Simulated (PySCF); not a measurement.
# C3H3FN2S: a tour of settings, part 2 of 2

PySCF 2.14.0. Atoms count from 0. Earlier steps stand in the parts before.

### 5 Shielding tensors: BP86/def2-SVP

What the job is given:

```
{"job": {"kind": "nmr", "xc": "BP86", "basis": "def2-SVP", "pop": true, "grid": 3, "scf": {"conv": 1e-06}}, "charge": 0, "multiplicity": 1}
C     -1.431425    -0.127495    -0.092450
C      0.044176    -0.264539    -0.034034
N      0.666490    -1.417969    -0.119812
S      2.270589    -1.195450    -0.005979
N      2.231074     0.415838     0.159357
C      0.979959     0.792264     0.128793
F      0.645685     2.070525     0.240114
H     -1.870431    -1.048762    -0.462648
H     -1.704147     0.703740    -0.739784
H     -1.823088     0.076501     0.903917
```

Level: GIAO BP86/def2-SVP NMR shielding, non-relativistic, gas phase.

Log:

```text
final grid: 132728 points
cycle   1  E = -723.2354574164  dE =  1.201e+00  |g| = 6.234e-01  |ddm| = 4.010e+00
cycle   2  E = -723.0606729985  dE =  1.748e-01  |g| = 1.114e+00  |ddm| = 1.694e+00
cycle   3  E = -723.3141625985  dE = -2.535e-01  |g| = 1.119e-01  |ddm| = 1.098e+00
cycle   4  E = -723.3147204130  dE = -5.578e-04  |g| = 1.002e-01  |ddm| = 1.726e-01
cycle   5  E = -723.3168668718  dE = -2.146e-03  |g| = 2.932e-02  |ddm| = 1.044e-01
cycle   6  E = -723.3170622500  dE = -1.954e-04  |g| = 6.370e-03  |ddm| = 3.231e-02
cycle   7  E = -723.3170684028  dE = -6.153e-06  |g| = 4.315e-03  |ddm| = 1.167e-02
cycle   8  E = -723.3170733203  dE = -4.918e-06  |g| = 7.863e-04  |ddm| = 5.210e-03
cycle   9  E = -723.3170734902  dE = -1.699e-07  |g| = 2.299e-04  |ddm| = 1.122e-03
converged SCF energy = -723.3170734902

GIAO shielding tensors (ppm)
atom      isotropic    diamagn.    paramagn.     s11        s22        s33       span
  0 C      177.290     249.176     -71.886    163.151    174.580    194.138     30.987
  1 C       54.333     260.343    -206.010     -1.167     27.041    137.124    138.291
  2 N      -89.712     320.659    -410.371   -332.572   -131.636    195.072    527.644
  3 S      157.373    1058.292    -900.919     10.840    219.245    242.035    231.195
  4 N      -43.615     327.974    -371.588   -249.411    -85.963    204.530    453.941
  5 C       34.976     253.711    -218.736    -19.575     53.625     70.877     90.452
  6 F      292.711     471.608    -178.897    149.547    301.750    426.836    277.289
  7 H       29.058      29.440      -0.382     24.269     28.366     34.540     10.271
  8 H       29.326      30.393      -1.067     24.899     28.704     34.376      9.477
  9 H       29.484      29.778      -0.294     25.895     27.272     35.284      9.389
```

Wall time 22 s (1 thread of Intel Xeon Platinum 8259CL at 2.50GHz, shared host); peak memory 0.49 GiB.

This run: δ C5 157.0, C1 137.6, C0 14.7, N2 358.4, H7 2.46 ppm (means over like atoms).

### 6 Indirect couplings: LDA/def2-TZVP

Same as in step 5 but for these lines:

```diff
@@ -1,2 +1,2 @@
-{"job": {"kind": "nmr", "xc": "BP86", "basis": "def2-SVP", "pop": true, "grid": 3, "scf": {"conv": 1e-06}}, "charge": 0, "multiplicity": 1}
+{"job": {"kind": "j", "xc": "LDA", "basis": "def2-TZVP", "scf": {"damp": 0.9, "max_cycle": 57}}, "charge": 0, "multiplicity": 1}
 C     -1.431425    -0.127495    -0.092450
```

Method: LDA/def2-TZVP indirect spin-spin coupling, non-relativistic, gas phase.

Log:

```text
damping 0.90 in the first 6 cycles
final grid: 95080 points
cycle   1  E = -719.8210791004  dE =  1.188e+00  |g| = 6.448e-01  |ddm| = 3.081e+00
cycle   2  E = -719.8581347219  dE = -3.706e-02  |g| = 4.761e-01  |ddm| = 1.152e-01
cycle   3  E = -719.8771935084  dE = -1.906e-02  |g| = 3.585e-01  |ddm| = 8.452e-02
cycle   4  E = -719.8872544622  dE = -1.006e-02  |g| = 2.760e-01  |ddm| = 6.329e-02
cycle   5  E = -719.8927019567  dE = -5.447e-03  |g| = 2.176e-01  |ddm| = 4.820e-02
cycle   6  E = -719.8838659119  dE =  8.836e-03  |g| = 2.905e-01  |ddm| = 3.989e-01
cycle   7  E = -719.8385315860  dE =  4.533e-02  |g| = 5.618e-01  |ddm| = 5.635e-01
cycle   8  E = -719.8995092592  dE = -6.098e-02  |g| = 6.136e-02  |ddm| = 3.799e-01
cycle   9  E = -719.9003442079  dE = -8.349e-04  |g| = 2.423e-02  |ddm| = 5.977e-02
cycle  10  E = -719.9004445216  dE = -1.003e-04  |g| = 1.243e-02  |ddm| = 2.337e-02
cycle  11  E = -719.9004760798  dE = -3.156e-05  |g| = 3.819e-03  |ddm| = 1.017e-02
cycle  12  E = -719.9004786357  dE = -2.556e-06  |g| = 1.573e-03  |ddm| = 3.522e-03
cycle  13  E = -719.9004791888  dE = -5.530e-07  |g| = 6.575e-04  |ddm| = 1.524e-03
cycle  14  E = -719.9004792816  dE = -9.279e-08  |g| = 1.451e-04  |ddm| = 5.686e-04
cycle  15  E = -719.9004792852  dE = -3.668e-09  |g| = 4.097e-05  |ddm| = 1.495e-04
cycle  16  E = -719.9004792855  dE = -2.537e-10  |g| = 1.746e-05  |ddm| = 5.126e-05
converged SCF energy = -719.9004792855

Indirect spin-spin couplings (Hz)
  i      j    bonds     total        FC       PSO       DSO        SD
  0 C    1 C    1     35.592    36.639    -1.324     0.277         -
  0 C    2 N    2    -10.050   -10.237     0.221     0.001    -0.035
  0 C    3 S    3      1.731     2.163    -0.406    -0.026         -
  0 C    4 N    3     -0.012     0.056    -0.078     0.036    -0.026
  0 C    5 C    2      7.680     7.895    -0.246     0.030         -
  0 C    6 F    3     -4.458    -4.130    -0.269     0.001    -0.060
  0 C    7 H    1     99.505    97.450     1.334     0.722         -
  0 C    8 H    1     95.911    93.696     1.470     0.745         -
  0 C    9 H    1     95.542    93.288     1.518     0.736         -
  1 C    2 N    1      5.832     1.060     5.451    -0.128    -0.552
  1 C    3 S    2     -2.046    -1.389    -0.652    -0.004         -
  1 C    4 N    2      0.650     0.114     0.393    -0.007     0.150
  1 C    5 C    1     57.154    61.548    -4.821     0.427         -
  1 C    6 F    2     21.056    33.070   -13.337    -0.016     1.339
  1 C    7 H    2     -4.502    -4.331    -0.225     0.054         -
  1 C    8 H    2     -2.142    -2.086    -0.151     0.095         -
  1 C    9 H    2     -2.938    -2.992    -0.040     0.095         -
  2 N    3 S    1     23.196    17.746     5.700    -0.020    -0.231
  2 N    4 N    2      0.343     2.977    -2.707    -0.007     0.081
  2 N    5 C    2      3.390     2.985     0.273    -0.023     0.156
  2 N    6 F    3      3.914     4.239    -0.624     0.166     0.133
  2 N    7 H    3     -2.326    -2.510     0.255    -0.094     0.024
  2 N    8 H    3     -3.197    -3.337    -0.006     0.136     0.010
  2 N    9 H    3     -0.548    -0.629     0.031     0.080    -0.030
  3 S    4 N    1     24.719    19.885     5.007    -0.020    -0.153
  3 S    5 C    2      2.638     0.503     2.130     0.005         -
  3 S    6 F    3    -11.025     2.611   -15.629    -0.126     2.119
  3 S    7 H    4     -0.192    -0.105    -0.001    -0.085         -
  3 S    9 H    4      0.178     0.188     0.081    -0.091         -
  4 N    5 C    1     -3.230    -7.334     5.011    -0.146    -0.760
  4 N    6 F    2    -33.507   -41.363    10.697     0.045    -2.887
  4 N    9 H    4      0.209     0.144    -0.067     0.118     0.015
  5 C    6 F    1   -389.904  -374.446   -18.987     1.085     2.444
  5 C    7 H    3      4.285     4.268     0.323    -0.305         -
  5 C    8 H    3      0.853     0.942    -0.261     0.173         -
  5 C    9 H    3      0.132     0.173    -0.093     0.051         -
  6 F    7 H    4     -0.693    -0.270     0.941    -1.316    -0.049
  6 F    8 H    4      0.374     0.680    -0.861     0.662    -0.106
  7 H    8 H    2     -6.790    -6.579     2.383    -2.594         -
  7 H    9 H    2     -8.777    -8.602     2.343    -2.518         -
  8 H    9 H    2    -10.316   -10.201     2.256    -2.371         -
```

It took 41 s on 1 thread of Intel Xeon Platinum 8259CL at 2.50GHz, shared host; peak memory 0.75 GiB.

Despite heavy damping, the SCF converged in 16 cycles.

The basis is not made for couplings: without tight functions at the nuclei these values are rough.

Couplings of 1 Hz or more over one to four bonds, nine at most for each number, with means over like pairs (isotopes 13C, 19F, 1H, 15N, 33S):

| pair | bonds | J (Hz) | Fermi contact (Hz) | dihedral (°) |
| --- | --- | --- | --- | --- |
| C5–F6 | 1 | -389.9 | -374.4 | – |
| C0–H7 | 1 | 97.0 | 94.8 | – |
| C1–C5 | 1 | 57.2 | 61.5 | – |
| C0–C1 | 1 | 35.6 | 36.6 | – |
| S3–N4 | 1 | 24.7 | 19.9 | – |
| N2–S3 | 1 | 23.2 | 17.7 | – |
| C1–N2 | 1 | 5.8 | 1.1 | – |
| N4–C5 | 1 | -3.2 | -7.3 | – |
| N4–F6 | 2 | -33.5 | -41.4 | – |
| C1–F6 | 2 | 21.1 | 33.1 | – |
| C0–N2 | 2 | -10.1 | -10.2 | – |
| H7–H8 | 2 | -8.6 | -8.5 | – |
| C0–C5 | 2 | 7.7 | 7.9 | – |
| N2–C5 | 2 | 3.4 | 3.0 | – |
| C1–H7 | 2 | -3.2 | -3.1 | – |
| S3–C5 | 2 | 2.6 | 0.5 | – |
| C1–S3 | 2 | -2.0 | -1.4 | – |
| S3–F6 | 3 | -11.0 | 2.6 | -180 |
| C0–F6 | 3 | -4.5 | -4.1 | -1 |
| N2–F6 | 3 | 3.9 | 4.2 | 180 |
| N2–H7 | 3 | -2.0 | -2.2 | – |
| C5–H7 | 3 | 1.8 | 1.8 | – |
| C0–S3 | 3 | 1.7 | 2.2 | -180 |

Means hide unlike values in this fixed geometry: C5–H7 from 0.1 to 4.3 Hz. They hold only if the pairs exchange fast.

The spin-dipole term was solved for some atoms only; pairs without it lack that part.

The response was solved for the nuclei of C, F, H, N alone, so couplings that need other nuclei can be missing.

Quadrupole couplings from the field gradients of the same density:

| atom | isotope | eQq/h (MHz) | η |
| --- | --- | --- | --- |
| S3 | 33S | -39.2 | 0.56 |
| N2 | 14N | -4.192 | 0.04 |
| N4 | 14N | -3.846 | 0.16 |

Shifts (PBE0/pcSseg-1, unscaled) and these couplings together give the proton spectrum at 600 MHz below.

¹H NMR δ 2.76 (s, 3H).

### 7 Summary of results

This closing draws on all 2 parts.

| quantity | value |
| --- | --- |
| ¹³C shifts against TMS (PBE0/pcSseg-1) | 170.1, 149.6, 16.0 ppm |
| ¹H shifts against TMS (PBE0/pcSseg-1, means over atoms taken as alike) | 2.76 ppm |
| ¹⁵N shifts against NH3 (PBE0/pcSseg-1) | 400.3, 348.6 ppm |
| ³³S shifts against CS2 (PBE0/pcSseg-1) | 440 ppm |
| ¹⁹F shifts against CFCl3 (PBE0/pcSseg-1) | -117.3 ppm |
| lowest singlet (PBE0/def2-SVPD) | 5.19 eV (239 nm), f = 0.000 |
| brightest single state of those computed | state 2, 5.47 eV, f = 0.189 |
| lowest triplet | 3.81 eV |
| largest coupling of the table (LDA/def2-TZVP) | ¹J(C,F) C5–F6, -389.9 Hz |

Single values in the summary come from the first sound run of each kind (PBE0/pcSseg-1; PBE0/def2-SVPD; LDA/def2-TZVP), which need not be the best level. At PBE0/pcSseg-1: The largest span, 589 ppm, is at N2, where the paramagnetic term is -460 ppm. NICS(1)zz of -28 ppm above the planar ring from C1 marks a diatropic (aromatic) ring current. The first singlet state (HOMO−1→LUMO 0.99) lies at 5.19 eV and is dark; of the 6 states computed, the strongest absorption comes from state 2 at 5.47 eV. The lowest triplet lies 1.38 eV below the lowest singlet (triplets in Tamm-Dancoff, singlets in full TDDFT). In the run at LDA/def2-TZVP, the largest coupling of the table is C5–F6, -389.9 Hz, of which the Fermi-contact term gives -374.4 Hz. Couplings from bases without tight functions are rough.
